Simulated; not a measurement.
Working through a geometry optimisation of C3H5BF2, SMILES C=CCB(F)F

Program: the Python package of the program (0.2.0).

Typed at the interpreter:
```pycon
>>> import itertools
>>> import dft as az
>>> from ase.data import atomic_numbers, covalent_radii
>>> import numpy as np
>>> BASIS_SET = "def2-SVP"
>>> XC = "cam_b3lyp"
>>> mol = (
...     az.Crystal.molecule()
...     .atom("C", (-0.4706, -1.5745, 0.614))
...     .atom("C", (0.216, -0.4473, 0.8549))
...     .atom("C", (0.7387, 0.4143, -0.2612))
...     .atom("B", (-0.2985, 1.3223, -0.8991))
...     .atom("F", (-0.6784, 1.1812, -2.3192))
...     .atom("F", (-1.0909, 2.2829, -0.085))
...     .atom("H", (-0.7247, -1.8183, -0.4139))
...     .atom("H", (-0.8574, -2.1165, 1.4144))
...     .atom("H", (0.4471, -0.1682, 1.9288))
...     .atom("H", (1.55, 1.0895, 0.1926))
...     .atom("H", (1.234, -0.2222, -1.0057))
... )
>>> job = mol.calculation().basis(gaussian=BASIS_SET).functional(XC)
>>> symbols = [site.symbol for site in mol.cartesian_sites]
>>> start = np.array([site.position_ang for site in mol.cartesian_sites], dtype=float)
>>> def progress(event):
...     if event["event"] == "relax_step":
...         row = event["data"]
...         print(f"step {row['step']:3d}  E = {row['lagrangian_ev']:.6f} eV  largest force component {row['allowed_force_max_ev_ang']:.4f} eV/A")
...
>>> r = job.relax(force_tolerance=0.005, max_steps=100).session().plan().execute(on_event=progress).report
step   1  E = -9293.718970 eV  largest force component 4.7201 eV/A
step   2  E = -9294.237901 eV  largest force component 4.7272 eV/A
step   3  E = -9294.467857 eV  largest force component 3.2668 eV/A
step   4  E = -9294.861497 eV  largest force component 0.5544 eV/A
step   5  E = -9294.890813 eV  largest force component 0.3559 eV/A
step   6  E = -9294.905546 eV  largest force component 0.1400 eV/A
step   7  E = -9294.913500 eV  largest force component 0.3557 eV/A
step   8  E = -9294.922091 eV  largest force component 0.3238 eV/A
step   9  E = -9294.923674 eV  largest force component 0.3141 eV/A
step  10  E = -9294.930567 eV  largest force component 0.1933 eV/A
step  11  E = -9294.933901 eV  largest force component 0.1503 eV/A
step  12  E = -9294.936110 eV  largest force component 0.0445 eV/A
step  13  E = -9294.937189 eV  largest force component 0.0281 eV/A
step  14  E = -9294.938838 eV  largest force component 0.1141 eV/A
step  15  E = -9294.939552 eV  largest force component 0.0760 eV/A
step  16  E = -9294.941594 eV  largest force component 0.0608 eV/A
step  17  E = -9294.940357 eV  largest force component 0.5393 eV/A
step  18  E = -9294.937444 eV  largest force component 0.1893 eV/A
step  19  E = -9294.942667 eV  largest force component 0.0567 eV/A
step  20  E = -9294.943799 eV  largest force component 0.2016 eV/A
step  21  E = -9294.944254 eV  largest force component 0.2398 eV/A
step  22  E = -9294.945644 eV  largest force component 0.1117 eV/A
step  23  E = -9294.946287 eV  largest force component 0.1298 eV/A
step  24  E = -9294.948929 eV  largest force component 0.0719 eV/A
step  25  E = -9294.949609 eV  largest force component 0.0704 eV/A
step  26  E = -9294.949881 eV  largest force component 0.1027 eV/A
step  27  E = -9294.949998 eV  largest force component 0.0981 eV/A
step  28  E = -9294.950379 eV  largest force component 0.0527 eV/A
step  29  E = -9294.950595 eV  largest force component 0.0342 eV/A
step  30  E = -9294.950729 eV  largest force component 0.0199 eV/A
step  31  E = -9294.950782 eV  largest force component 0.0231 eV/A
step  32  E = -9294.950833 eV  largest force component 0.0172 eV/A
step  33  E = -9294.950867 eV  largest force component 0.0116 eV/A
step  34  E = -9294.950879 eV  largest force component 0.0077 eV/A
step  35  E = -9294.950887 eV  largest force component 0.0068 eV/A
step  36  E = -9294.950890 eV  largest force component 0.0034 eV/A
>>> end = np.array(r["positions_ang"])
>>> for key in ("converged", "free_energy_ev", "reference_energy_ev", "n_frozen", "n_occupied", "n_virtual"):
...     print(f"{key:22s} {r[key]}")
...
converged              True
free_energy_ev         -9294.951002504622
reference_energy_ev    -9294.951002504622
n_frozen               0
n_occupied             [23, 23]
n_virtual              [86, 86]
>>> # pairs closer than 1.2 times the sum of covalent radii, before or after
>>> radius = [covalent_radii[atomic_numbers[s]] for s in symbols]
>>> span = lambda where, i, j: np.linalg.norm(where[i] - where[j])
>>> bonded = [(i, j) for i, j in itertools.combinations(range(len(symbols)), 2) if min(span(start, i, j), span(end, i, j)) < 1.2 * (radius[i] + radius[j])]
>>> print("pair        before    after (A)")
pair        before    after (A)
>>> for i, j in bonded:
...     print(f"{symbols[i]}{i}-{symbols[j]}{j}".ljust(10), f"{span(start, i, j):8.4f} {span(end, i, j):8.4f}")
...
C0-C1        1.3417   1.3302
C0-H6        1.0865   1.0946
C0-H7        1.0412   1.0924
C1-C2        1.5037   1.4999
C1-H8        1.1334   1.0961
C2-B3        1.5189   1.5641
C2-H9        1.1489   1.1091
C2-H10       1.0976   1.1012
B3-F4        1.4768   1.3193
B3-F5        1.4878   1.3191
>>> charges = r["charge_distribution"]
>>> print("dipole moment", round(4.803205 * float(np.linalg.norm(charges["dipole_moment_e_ang"])), 3), "D")
dipole moment 1.298 D
>>> print("Mulliken:", [(s, round(q, 3)) for s, q in zip(symbols, charges["mulliken_charges_e"])])
Mulliken: [('C', -0.045), ('C', -0.093), ('C', -0.02), ('B', 0.176), ('F', -0.085), ('F', -0.085), ('H', 0.018), ('H', 0.029), ('H', 0.019), ('H', 0.054), ('H', 0.033)]
```

Reading the output:
- Total energies depend on the basis set; only differences at equal settings carry meaning.
- The end point is the stationary point reached from this start; no frequency run checks that it is a minimum, and the basis set is modest.
- Finished in 3.5 min on 1 thread of Arm Neoverse V1 (shared host), peak memory 0.36 GiB.
